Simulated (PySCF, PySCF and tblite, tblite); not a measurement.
# [Pd(C3H6)Cl3]- (C3H6Cl3Pd−): a path driven as spin, and NMR exchange, part 2 of 2

PySCF and tblite. Atoms count from 0. The steps go on from the part before.

### 8 The path in numbers

What the job is given:

```
{"job": {"charge": -1, "mult": 1, "kind": "path", "smiles": "C[CH]1=[CH2]->[Pd-]<-1([Cl])([Cl])[Cl]", "motion": "spin", "what": "turn of an eta-2 ligand about the metal axis", "atoms": [0, 1, 2], "drives": [{"terms": [["t", [10, 0, [1, 2], 1], 0.5], ["t", [12, 0, [1, 2], 1], 0.5]], "by": 180, "n": 12}], "study": "path", "level": {"kind": "nmr", "xc": "B3LYP", "basis": {"default": "pcSseg-1", "Pd": "def2-TZVP"}}, "fields": [60, 200, 500], "first": 4, "seed": 325}, "charge": -1, "multiplicity": 1}
Pd    -1.372848    -0.281452    -0.444288
C      0.643051    -0.210058    -1.167108
C      0.677444    -0.415301     0.192898
C      0.965290     0.669047     1.194741
H      0.844475     0.776843    -1.574508
H      0.768281    -1.052398    -1.844553
H      0.814139    -1.432387     0.565970
H      0.263172     0.604444     2.033137
H      1.975218     0.545589     1.593923
H      0.872006     1.652546     0.736454
Cl    -1.449534     2.018843    -0.590362
Cl    -3.597555    -0.286588    -0.296678
Cl    -1.407508    -2.588632    -0.417353
```

Log:

```text
stationary points (kcal/mol above the start)
  n  kind          group   xTB      DFT    lowest mode
  0  minimum      C1       0.00     0.00      56.2
  1  saddle       C1       9.45    14.31     -63.8
  2  minimum      C1       0.00     0.00      56.2

GFN2-xTB energies: T/K, barrier G, reaction G (kcal/mol), k forward, k back (1/s)
 150.00     9.49    -0.00     0.0944     0.0944
 200.00     9.56    -0.00        300        299
 250.00     9.64    -0.00   3.88e+04   3.88e+04
 298.15     9.73    -0.00   9.13e+05   9.11e+05
 350.00     9.84    -0.00   1.05e+07   1.05e+07
 400.00     9.95    -0.00    6.1e+07   6.08e+07
 500.00    10.20    -0.00   7.27e+08   7.26e+08

B3LYP/pcSseg-1 Pd:def2-TZVP + D3(BJ) energies: T/K, barrier G, reaction G (kcal/mol), k forward, k back (1/s)
 150.00    14.35    -0.00   7.63e-09   7.62e-09
 200.00    14.43    -0.00    0.00144    0.00143
 250.00    14.51    -0.00       2.16       2.15
 298.15    14.60    -0.00        247        246
 350.00    14.71    -0.00   9.56e+03   9.54e+03
 400.00    14.82    -0.00   1.33e+05   1.33e+05
 500.00    15.06    -0.00   5.42e+06   5.41e+06
```

Barriers by level (kcal/mol; entropies in cal/(mol K)). Zero-point and thermal terms come from xTB in every row. ΔG‡ leaves symmetry out; the rate counts equivalent paths (a factor of 2); effective ΔG‡, where given, is the barrier that would give that rate by Eyring's equation alone:

```csv
level,ΔE‡,with zero-point,ΔH‡,ΔS‡,ΔG‡ (298 K),ΔE of reaction,k at 298 K (1/s),effective ΔG‡
GFN2-xTB,9.45,9.37,8.96,-2.6,9.73,0.00,9.1e+05,9.32
B3LYP/pcSseg-1 Pd:def2-TZVP + D3(BJ),14.31,14.23,13.83,-2.6,14.60,0.00,2.5e+02,14.19
```

### 9 Shieldings, start: B3LYP/def2-TZVP+pcSseg-1

What the job is given:

```
{"job": {"kind": "nmr", "xc": "B3LYP", "basis": {"default": "pcSseg-1", "Pd": "def2-TZVP"}, "d3": false, "pop": false}, "charge": -1, "multiplicity": 1}
Pd    -1.372848    -0.281452    -0.444288
C      0.643051    -0.210058    -1.167108
C      0.677444    -0.415301     0.192898
C      0.965290     0.669047     1.194741
H      0.844475     0.776843    -1.574508
H      0.768281    -1.052398    -1.844553
H      0.814139    -1.432387     0.565970
H      0.263172     0.604444     2.033137
H      1.975218     0.545589     1.593923
H      0.872006     1.652546     0.736454
Cl    -1.449534     2.018843    -0.590362
Cl    -3.597555    -0.286588    -0.296678
Cl    -1.407508    -2.588632    -0.417353
```

Log:

```text
coarse grid: 57496 points
cycle   1  E = -1624.2329681247  dE = -6.852e+00  |g| = 3.446e+00  |ddm| = 6.112e+00
cycle   2  E = -1597.2998039316  dE =  2.693e+01  |g| = 7.583e+00  |ddm| = 2.992e+01
cycle   3  E = -1625.2993616023  dE = -2.800e+01  |g| = 2.078e+00  |ddm| = 2.988e+01
cycle   4  E = -1625.7958926680  dE = -4.965e-01  |g| = 1.845e+00  |ddm| = 3.245e+00
cycle   5  E = -1626.5099853850  dE = -7.141e-01  |g| = 7.725e-01  |ddm| = 2.471e+00
cycle   6  E = -1626.6523947657  dE = -1.424e-01  |g| = 2.267e-01  |ddm| = 1.098e+00
cycle   7  E = -1626.6626446719  dE = -1.025e-02  |g| = 6.796e-02  |ddm| = 2.468e-01
cycle   8  E = -1626.6635369115  dE = -8.922e-04  |g| = 3.327e-02  |ddm| = 7.992e-02
cycle   9  E = -1626.6637728079  dE = -2.359e-04  |g| = 1.092e-02  |ddm| = 3.383e-02
cycle  10  E = -1626.6637980494  dE = -2.524e-05  |g| = 5.167e-03  |ddm| = 1.276e-02
cycle  11  E = -1626.6638034049  dE = -5.356e-06  |g| = 1.135e-03  |ddm| = 5.472e-03
final grid: 115504 points
cycle  12  E = -1626.6638157515  dE =  2.977e-07  |g| = 1.689e-03  |ddm| = 3.950e-03
cycle  13  E = -1626.6638146390  dE =  1.113e-06  |g| = 2.697e-03  |ddm| = 5.001e-03
cycle  14  E = -1626.6638164869  dE = -1.848e-06  |g| = 3.170e-04  |ddm| = 3.063e-03
cycle  15  E = -1626.6638165042  dE = -1.728e-08  |g| = 1.289e-04  |ddm| = 2.830e-04
cycle  16  E = -1626.6638165073  dE = -3.061e-09  |g| = 1.670e-05  |ddm| = 1.040e-04
cycle  17  E = -1626.6638165073  dE = -7.003e-11  |g| = 5.264e-06  |ddm| = 2.244e-05
converged SCF energy = -1626.6638165073

GIAO shielding tensors (ppm)
atom      isotropic    diamagn.    paramagn.     s11        s22        s33       span
  0 Pd         nan         nan         nan        nan        nan        nan        nan
  1 C       94.818     251.845    -157.027     25.597     98.102    160.754    135.158
  2 C       74.556     250.663    -176.107     -3.564     61.755    165.478    169.041
  3 C      154.964     245.242     -90.278    140.896    150.458    173.537     32.641
  4 H       27.630      30.869      -3.239     23.986     25.993     32.912      8.926
  5 H       27.683      29.818      -2.136     23.636     25.283     34.129     10.493
  6 H       26.513      30.973      -4.459     21.989     26.573     30.977      8.988
  7 H       29.358      29.142       0.216     24.918     28.786     34.371      9.452
  8 H       30.488      28.508       1.980     25.856     27.154     38.454     12.598
  9 H       29.277      29.726      -0.449     23.004     31.874     32.954      9.950
 10 Cl     975.082    1149.707    -174.626    780.566   1021.829   1122.850    342.284
 11 Cl     858.796    1148.583    -289.787    313.717    972.623   1290.047    976.330
 12 Cl     973.902    1149.506    -175.604    782.312   1036.921   1102.472    320.160
```

Run time: 32 s. Hardware: 1 thread of Arm Neoverse V1, shared host; peak memory 0.99 GiB.

In short: HOMO -2.64 eV, LUMO 1.51 eV.

### 10 Single-point energy, saddle of leg 1: B3LYP/def2-TZVP+pcSseg-1

What the job is given:

```
{"job": {"kind": "sp", "xc": "B3LYP", "basis": {"default": "pcSseg-1", "Pd": "def2-TZVP"}, "d3": false, "pop": false}, "charge": -1, "multiplicity": 1}
Pd    -1.446389    -0.152722    -0.550478
C      0.583600     0.499690    -1.034440
C      0.737696    -0.386557    -0.004214
C      1.141742     0.058518     1.374727
H      0.654606     1.570568    -0.847406
H      0.722502     0.193517    -2.064703
H      0.944971    -1.435996    -0.226239
H      0.664791    -0.551452     2.138530
H      2.226644    -0.041987     1.469742
H      0.866557     1.099466     1.541647
Cl    -1.693615     0.353900    -2.814242
Cl    -3.681095    -0.253772    -0.591766
Cl    -1.722011    -0.953173     1.608843
```

Log:

```text
coarse grid: 57496 points
cycle   1  E = -1624.1130247689  dE = -6.755e+00  |g| = 3.466e+00  |ddm| = 5.992e+00
cycle   2  E = -1595.1035819475  dE =  2.901e+01  |g| = 7.824e+00  |ddm| = 3.184e+01
cycle   3  E = -1624.6726082085  dE = -2.957e+01  |g| = 2.240e+00  |ddm| = 3.174e+01
cycle   4  E = -1626.0888499213  dE = -1.416e+00  |g| = 1.424e+00  |ddm| = 3.467e+00
cycle   5  E = -1626.3282844831  dE = -2.394e-01  |g| = 1.208e+00  |ddm| = 2.196e+00
cycle   6  E = -1626.6242420224  dE = -2.960e-01  |g| = 2.686e-01  |ddm| = 1.005e+00
cycle   7  E = -1626.6351708226  dE = -1.093e-02  |g| = 1.779e-01  |ddm| = 3.498e-01
cycle   8  E = -1626.6415038960  dE = -6.333e-03  |g| = 3.791e-02  |ddm| = 1.512e-01
cycle   9  E = -1626.6417888197  dE = -2.849e-04  |g| = 1.182e-02  |ddm| = 4.091e-02
cycle  10  E = -1626.6418190522  dE = -3.023e-05  |g| = 4.639e-03  |ddm| = 1.565e-02
cycle  11  E = -1626.6418240970  dE = -5.045e-06  |g| = 1.061e-03  |ddm| = 5.504e-03
final grid: 115504 points
cycle  12  E = -1626.6418303407  dE =  5.032e-07  |g| = 2.017e-03  |ddm| = 3.137e-03
cycle  13  E = -1626.6418263563  dE =  3.984e-06  |g| = 4.993e-03  |ddm| = 5.161e-03
cycle  14  E = -1626.6418310171  dE = -4.661e-06  |g| = 8.970e-04  |ddm| = 3.807e-03
cycle  15  E = -1626.6418311822  dE = -1.651e-07  |g| = 7.994e-05  |ddm| = 7.687e-04
cycle  16  E = -1626.6418311838  dE = -1.564e-09  |g| = 1.016e-05  |ddm| = 9.405e-05
cycle  17  E = -1626.6418311838  dE = -5.139e-11  |g| = 6.394e-06  |ddm| = 2.432e-05
converged SCF energy = -1626.6418311838
```

Run time: 17 s. Hardware: 1 thread of Arm Neoverse V1, shared host; peak memory 0.76 GiB.

In short: HOMO -2.31 eV, LUMO 1.36 eV.

### 11 Second level: B3LYP/pcSseg-1 Pd:def2-TZVP

What the job is given:

```
{"job": {"charge": -1, "mult": 1, "kind": "pathvar", "smiles": "C[CH]1=[CH2]->[Pd-]<-1([Cl])([Cl])[Cl]", "motion": "spin", "what": "turn of an eta-2 ligand about the metal axis", "atoms": [0, 1, 2], "drives": [{"terms": [["t", [10, 0, [1, 2], 1], 0.5], ["t", [12, 0, [1, 2], 1], 0.5]], "by": 180, "n": 12}], "study": "path", "level": {"kind": "nmr", "xc": "B3LYP", "basis": {"default": "pcSseg-1", "Pd": "def2-TZVP"}, "wide": true, "d3": false}, "fields": [60, 200, 500], "first": 4, "seed": 325}, "charge": -1, "multiplicity": 1}
Pd    -1.372848    -0.281452    -0.444288
C      0.643051    -0.210058    -1.167108
C      0.677444    -0.415301     0.192898
C      0.965290     0.669047     1.194741
H      0.844475     0.776843    -1.574508
H      0.768281    -1.052398    -1.844553
H      0.814139    -1.432387     0.565970
H      0.263172     0.604444     2.033137
H      1.975218     0.545589     1.593923
H      0.872006     1.652546     0.736454
Cl    -1.449534     2.018843    -0.590362
Cl    -3.597555    -0.286588    -0.296678
Cl    -1.407508    -2.588632    -0.417353
```

Log:

```text
stationary points (kcal/mol above the start)
  n  kind          group   xTB      DFT    lowest mode
  0  minimum      C1       0.00     0.00      56.2
  1  saddle       C1       9.45    13.80     -63.8
  2  minimum      C1       0.00     0.00      56.2

GFN2-xTB energies: T/K, barrier G, reaction G (kcal/mol), k forward, k back (1/s)
 150.00     9.49    -0.00     0.0944     0.0944
 200.00     9.56    -0.00        300        299
 250.00     9.64    -0.00   3.88e+04   3.88e+04
 298.15     9.73    -0.00   9.13e+05   9.11e+05
 350.00     9.84    -0.00   1.05e+07   1.05e+07
 400.00     9.95    -0.00    6.1e+07   6.08e+07
 500.00    10.20    -0.00   7.27e+08   7.26e+08

B3LYP/pcSseg-1 Pd:def2-TZVP + D3(BJ) energies: T/K, barrier G, reaction G (kcal/mol), k forward, k back (1/s)
 150.00    14.35    -0.00   7.63e-09   7.62e-09
 200.00    14.43    -0.00    0.00144    0.00143
 250.00    14.51    -0.00       2.16       2.15
 298.15    14.60    -0.00        247        246
 350.00    14.71    -0.00   9.56e+03   9.54e+03
 400.00    14.82    -0.00   1.33e+05   1.33e+05
 500.00    15.06    -0.00   5.42e+06   5.41e+06

B3LYP/pcSseg-1 Pd:def2-TZVP energies: T/K, barrier G, reaction G (kcal/mol), k forward, k back (1/s)
 150.00    13.84    -0.00   4.34e-08   4.33e-08
 200.00    13.91    -0.00    0.00529    0.00528
 250.00    13.99    -0.00       6.12        6.1
 298.15    14.08    -0.00        591        590
 350.00    14.19    -0.00   2.01e+04   2.01e+04
 400.00    14.30    -0.00   2.56e+05   2.56e+05
 500.00    14.55    -0.00   9.13e+06   9.11e+06
```

Barriers by level (kcal/mol; entropies in cal/(mol K)). Zero-point and thermal terms come from xTB in every row. ΔG‡ leaves symmetry out; the rate counts equivalent paths (a factor of 2); effective ΔG‡, where given, is the barrier that would give that rate by Eyring's equation alone:

```csv
level,ΔE‡,with zero-point,ΔH‡,ΔS‡,ΔG‡ (298 K),ΔE of reaction,k at 298 K (1/s),effective ΔG‡
GFN2-xTB,9.45,9.37,8.96,-2.6,9.73,0.00,9.1e+05,9.32
B3LYP/pcSseg-1 Pd:def2-TZVP + D3(BJ),14.31,14.23,13.83,-2.6,14.60,0.00,2.5e+02,14.19
B3LYP/pcSseg-1 Pd:def2-TZVP,13.80,13.72,13.31,-2.6,14.08,0.00,5.9e+02,13.67
```

### 12 What came out

What follows sums up all 2 parts.

| quantity | value |
| --- | --- |
| barrier (B3LYP/pcSseg-1 Pd:def2-TZVP + D3(BJ)) | ΔE‡ 14.3, ΔG‡(298 K) 14.6 kcal/mol |
| barrier (GFN2-xTB) | ΔE‡ 9.4 kcal/mol |
| rate at 298 K | 2.5e+02 s⁻¹ |
| end of the path | the start, renumbered or mirrored |

What this shows: The barrier is 14.3 kcal/mol at the DFT level (xTB: 9.4); with thermal terms and the count of paths the DFT value gives a rate of 2.5e+02 s⁻¹ at 298 K. An error of 1.4 kcal/mol changes that rate tenfold. No two sites that the motion interchanges differ enough in shielding to show exchange. B3LYP/pcSseg-1 Pd:def2-TZVP moves the barrier from 14.3 to 13.8 kcal/mol.
